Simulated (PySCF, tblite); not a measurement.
# CH10Ga2P2SZn, a small molecule taken as a stand-in for a surface group (GaP 2-ring, Ga site): infrared bands, NMR shifts and electronic excitations

Wanted: the infrared bands, NMR shifts and electronic excitations for `[CH3][Zn][S][GaH-]1[PH2+][GaH2-][PH2+]1`.

Computed with tblite 0.8.0 and PySCF 2.14.0; each step states its level. No surroundings beyond the atoms listed, unless a continuum is named. Atoms count from 0, parts from 1.

## Step 1: The system as given

17 atoms, charge 0, multiplicity 1; geometry: distance geometry start.

## Step 2: Geometry optimisation with GFN2-xTB

Job settings and geometry (Å):

```
{"job": {"kind": "relax", "xc": "GFN2-xTB", "basis": "xTB"}, "charge": 0, "multiplicity": 1}
P      0.594244     0.656790    -1.991007
Ga     2.095773     1.342525    -0.346754
P      0.478493     2.657027     0.599999
Ga    -1.035902     1.996276    -1.026299
S     -2.682228     0.725769    -0.144530
Zn    -2.557696    -1.127684     0.414898
C     -2.680687    -2.758014     0.779503
H      0.304229    -0.662722    -1.870274
H      0.959002     1.133485    -3.234332
H      2.495450     0.195143     0.541804
H      3.215480     2.181704    -0.957930
H      0.779864     4.001854     0.514664
H      0.130759     2.193521     1.843860
H     -1.462146     3.102571    -1.914191
H     -3.405513    -2.891700     1.528144
H     -2.941640    -3.273372    -0.062865
H     -1.757186    -3.105057     1.109542
```

Level: GFN2-xTB geometry optimisation, gas phase.

On the command line:

```bash
> OMP_NUM_THREADS=1 python cluster_run.py task.json out
```

One launch serves the whole session: the jobs run in the order shown.

What it wrote:

```text
step      E/eV     max force
  0    -500.69275    5.555
  1    -501.53460    3.779
  2    -502.19686    2.081
  3    -502.44998    1.893
  4    -502.81060    0.955
  5    -502.99612    0.835
  6    -503.07476    0.770
  7    -503.14318    0.604
  8    -503.18494    0.378
  9    -503.20560    0.303
 10    -503.21735    0.352
 11    -503.23266    0.378
 12    -503.24423    0.235
 13    -503.25088    0.157
 14    -503.25366    0.126
 15    -503.25526    0.109
 16    -503.25700    0.089
 17    -503.25886    0.141
 18    -503.26054    0.188
 19    -503.26216    0.177
 20    -503.26359    0.107
 21    -503.26447    0.067
 22    -503.26491    0.050
 23    -503.26520    0.044
 24    -503.26562    0.072
 25    -503.26640    0.097
 26    -503.26761    0.093
 27    -503.26898    0.094
 28    -503.26996    0.071
 29    -503.27062    0.068
 30    -503.27121    0.073
 31    -503.27175    0.080
 32    -503.27220    0.068
 33    -503.27248    0.037
 34    -503.27267    0.033
 35    -503.27289    0.042
 36    -503.27325    0.068
 37    -503.27381    0.078
 38    -503.27448    0.069
 39    -503.27512    0.056
 40    -503.27567    0.052
 41    -503.27619    0.068
 42    -503.27673    0.065
 43    -503.27718    0.064
 44    -503.27749    0.060
 45    -503.27776    0.047
 46    -503.27810    0.051
 47    -503.27852    0.055
 48    -503.27900    0.077
 49    -503.27957    0.087
 50    -503.28024    0.074
 51    -503.28092    0.083
 52    -503.28143    0.060
 53    -503.28180    0.048
 54    -503.28221    0.067
 55    -503.28279    0.074
 56    -503.28346    0.068
 57    -503.28405    0.066
 58    -503.28448    0.045
 59    -503.28482    0.057
 60    -503.28521    0.075
 61    -503.28573    0.065
 62    -503.28620    0.041
 63    -503.28656    0.045
 64    -503.28707    0.039
 65    -503.28764    0.051
 66    -503.28815    0.052
 67    -503.28860    0.046
 68    -503.28903    0.071
 69    -503.28958    0.066
 70    -503.29006    0.044
 71    -503.29029    0.034
 72    -503.29046    0.034
 73    -503.29061    0.029
 74    -503.29079    0.034
 75    -503.29099    0.041
 76    -503.29120    0.044
 77    -503.29139    0.034
 78    -503.29153    0.026
 79    -503.29165    0.032
 80    -503.29178    0.036
 81    -503.29197    0.040
 82    -503.29223    0.034
 83    -503.29250    0.042
 84    -503.29278    0.044
 85    -503.29304    0.044
 86    -503.29329    0.043
 87    -503.29360    0.047
 88    -503.29398    0.048
 89    -503.29443    0.054
 90    -503.29495    0.069
 91    -503.29561    0.085
 92    -503.29649    0.096
 93    -503.29765    0.091
 94    -503.29869    0.086
 95    -503.29956    0.064
 96    -503.30011    0.053
 97    -503.30060    0.048
 98    -503.30103    0.054
 99    -503.30159    0.051
100    -503.30217    0.059
101    -503.30278    0.057
102    -503.30334    0.067
103    -503.30315    0.147
104    -503.30419    0.042
105    -503.30457    0.044
106    -503.30560    0.075
107    -503.30612    0.095
108    -503.30712    0.104
109    -503.30797    0.066
110    -503.30875    0.073
111    -503.30961    0.080
112    -503.31072    0.097
113    -503.31175    0.093
114    -503.31257    0.074
115    -503.31345    0.062
116    -503.31502    0.075
117    -503.31632    0.087
118    -503.31769    0.103
119    -503.31915    0.131
120    -503.32128    0.142
121    -503.32393    0.123
122    -503.32663    0.107
123    -503.32751    0.140
124    -503.33025    0.116
125    -503.33183    0.102
126    -503.33531    0.106
127    -503.33878    0.117
128    -503.34186    0.130
129    -503.34433    0.120
130    -503.34771    0.124
131    -503.34966    0.150
132    -503.35219    0.087
133    -503.35506    0.091
134    -503.35630    0.091
135    -503.35685    0.080
136    -503.35796    0.062
137    -503.35927    0.085
138    -503.36057    0.111
139    -503.36196    0.133
140    -503.36360    0.125
141    -503.36535    0.089
142    -503.36675    0.075
143    -503.36783    0.083
144    -503.36881    0.064
145    -503.36977    0.067
146    -503.37058    0.056
147    -503.37121    0.044
148    -503.37170    0.046
149    -503.37225    0.049
150    -503.37279    0.047
151    -503.37329    0.044
152    -503.37375    0.042
153    -503.37422    0.049
154    -503.37475    0.062
155    -503.37532    0.069
156    -503.37592    0.065
157    -503.37659    0.058
158    -503.37734    0.059
159    -503.37813    0.061
160    -503.37896    0.076
161    -503.37990    0.086
162    -503.38097    0.086
163    -503.38222    0.093
164    -503.38358    0.094
165    -503.38473    0.101
166    -503.38563    0.088
167    -503.38651    0.066
168    -503.38747    0.069
169    -503.38846    0.071
170    -503.38935    0.062
171    -503.39019    0.068
172    -503.39108    0.088
173    -503.39216    0.075
174    -503.39327    0.088
175    -503.39426    0.075
176    -503.39520    0.071
177    -503.39618    0.081
178    -503.39729    0.114
179    -503.39864    0.139
180    -503.40019    0.125
181    -503.40219    0.121
182    -503.40383    0.093
183    -503.40502    0.095
184    -503.40623    0.078
185    -503.40756    0.110
186    -503.40880    0.111
187    -503.40972    0.090
188    -503.41043    0.069
189    -503.41116    0.060
190    -503.41170    0.068
191    -503.41224    0.051
192    -503.41265    0.045
193    -503.41298    0.043
194    -503.41327    0.027
195    -503.41344    0.030
196    -503.41354    0.026
197    -503.41363    0.020
198    -503.41374    0.021
199    -503.41385    0.023
200    -503.41394    0.021
201    -503.41394    0.021
202    -503.41508    0.150
203    -503.41604    0.057
204    -503.41650    0.031
205    -503.41655    0.092
206    -503.41662    0.049
207    -503.41661    0.052
208    -503.41699    0.028
209    -503.41712    0.034
210    -503.41726    0.030
211    -503.41760    0.102
212    -503.41777    0.085
213    -503.41871    0.086
214    -503.41842    0.149
215    -503.41834    0.130
216    -503.41822    0.141
217    -503.41959    0.055
218    -503.41988    0.094
219    -503.42039    0.062
220    -503.42140    0.073
221    -503.42207    0.107
222    -503.42333    0.118
223    -503.42174    0.264
224    -503.41112    0.526
225    -503.42284    0.164
226    -503.41818    0.419
227    -503.42395    0.217
228    -503.41776    0.475
229    -503.42589    0.145
230    -503.42525    0.243
231    -503.42755    0.074
232    -503.42822    0.111
233    -503.42992    0.170
234    -503.43171    0.161
235    -503.43518    0.119
236    -503.43723    0.205
237    -503.43919    0.175
238    -503.43846    0.226
239    -503.44215    0.116
240    -503.43682    0.286
241    -503.44308    0.144
242    -503.43833    0.225
243    -503.44331    0.122
244    -503.43754    0.288
245    -503.44420    0.045
246    -503.44359    0.127
247    -503.44462    0.058
248    -503.44475    0.050
249    -503.44510    0.040
250    -503.44548    0.072
251    -503.44586    0.050
252    -503.44609    0.041
253    -503.44640    0.035
254    -503.44673    0.058
255    -503.44724    0.045
256    -503.44758    0.072
257    -503.44777    0.033
258    -503.44805    0.041
259    -503.44832    0.043
260    -503.44864    0.030
261    -503.44879    0.024
262    -503.44888    0.023
263    -503.44893    0.015
264    -503.44901    0.020
265    -503.44904    0.015
266    -503.44907    0.013
267    -503.44910    0.008
268    -503.44913    0.016
269    -503.44916    0.019
270    -503.44919    0.015
271    -503.44922    0.007
```

It took 6.2 s on 1 thread of Arm Neoverse V2, shared host.

The steps of the relaxation:

```tsv
step	energy from step 0 (eV)	largest force (eV/Å)
0	0.0000	5.5557
11	-2.5399	0.3780
22	-2.5722	0.0498
33	-2.5797	0.0369
44	-2.5847	0.0597
55	-2.5900	0.0738
66	-2.5954	0.0526
77	-2.5986	0.0341
88	-2.6012	0.0482
99	-2.6088	0.0503
110	-2.6160	0.0732
121	-2.6312	0.1230
132	-2.6594	0.0874
143	-2.6751	0.0820
154	-2.6820	0.0619
165	-2.6920	0.1009
176	-2.7024	0.0707
187	-2.7170	0.0898
198	-2.7210	0.0215
209	-2.7244	0.0349
220	-2.7287	0.0730
231	-2.7348	0.0745
242	-2.7456	0.2251
253	-2.7536	0.0350
264	-2.7563	0.0194
271	-2.7565	0.0077
```

Close pairs (by a distance rule), those that changed most:

```tsv
bond	before (Å)	after (Å)	change (Å)
Zn5–C6	1.675	2.022	+0.347
S4–Zn5	1.940	2.278	+0.338
P2–Ga3	2.318	2.533	+0.215
P0–Ga3	2.320	2.532	+0.212
Ga1–P2	2.289	2.446	+0.157
P0–Ga1	2.330	2.446	+0.116
Ga3–H13	1.481	1.566	+0.085
Ga3–S4	2.259	2.189	-0.069
```

## Step 3: Harmonic vibrations: GFN2-xTB

Job settings and geometry (Å):

```
{"job": {"kind": "ir", "xc": "GFN2-xTB", "basis": "xTB"}, "charge": 0, "multiplicity": 1}
P      0.867243     0.355344    -1.605935
Ga     1.822945    -0.398772     0.515476
P      0.134447     1.054571     1.524339
Ga    -0.888185     1.900110    -0.633835
S     -2.996772     1.458075    -1.023660
Zn    -2.459671    -0.672069    -0.422250
C     -1.241661    -2.163963     0.192473
H      0.818202    -0.357708    -2.788964
H      1.812117     1.270066    -2.040875
H      1.754876    -1.908032     0.837443
H      3.176372     0.366657     0.660910
H      0.887527     2.151317     1.909609
H     -0.478511     0.877624     2.750523
H     -0.266222     3.327364    -0.806262
H     -0.820113    -1.873966     1.156292
H     -1.696404    -3.140721     0.302505
H     -0.426191    -2.245898    -0.527790
```

Level: GFN2-xTB harmonic vibrations, gas phase.

What it wrote:

```text
mode    cm-1     km/mol
  1      35.2      1.06
  2      49.6      0.32
  3      56.9      1.81
  4      65.1      1.20
  5      84.4      0.76
  6      86.5      6.63
  7     111.3      3.88
  8     127.5      3.67
  9     129.8      1.47
 10     150.3      0.54
 11     168.0      0.84
 12     193.2      3.85
 13     216.3     84.12
 14     231.6     37.51
 15     264.4     33.61
 16     268.1     20.82
 17     339.9     25.74
 18     374.9     61.51
 19     385.4      2.79
 20     397.6     26.35
 21     440.7    114.41
 22     470.6    218.53
 23     490.3    216.49
 24     540.8    232.18
 25     549.5     14.15
 26     555.9     28.74
 27     563.3     19.29
 28     636.4     96.10
 29     651.0     72.19
 30     689.4    373.20
 31    1052.9     38.34
 32    1068.0      4.12
 33    1242.3      1.12
 34    1441.6     11.15
 35    1460.7      6.19
 36    1584.2    325.24
 37    1632.4    187.83
 38    1718.7    398.15
 39    2313.5     39.04
 40    2315.2      4.75
 41    2342.5     58.79
 42    2344.1     96.07
 43    2957.5     45.94
 44    2959.9     20.34
 45    3064.8     13.54
```

Wall time 0.86 s (1 thread of Arm Neoverse V2, shared host); peak memory 0.18 GiB.

The strongest bands and the atoms that carry them:

```tsv
cm⁻¹	km/mol	atoms
471	218.5	H13 42 %, H9 20 %, H10 19 %
490	216.5	H13 52 %
541	232.2	H10 53 %, H9 19 %
689	373.2	H9 52 %, H10 38 %
1584	325.2	H13 99 %
1719	398.1	H9 89 %
```

(Part 1 of 2 ends here.)
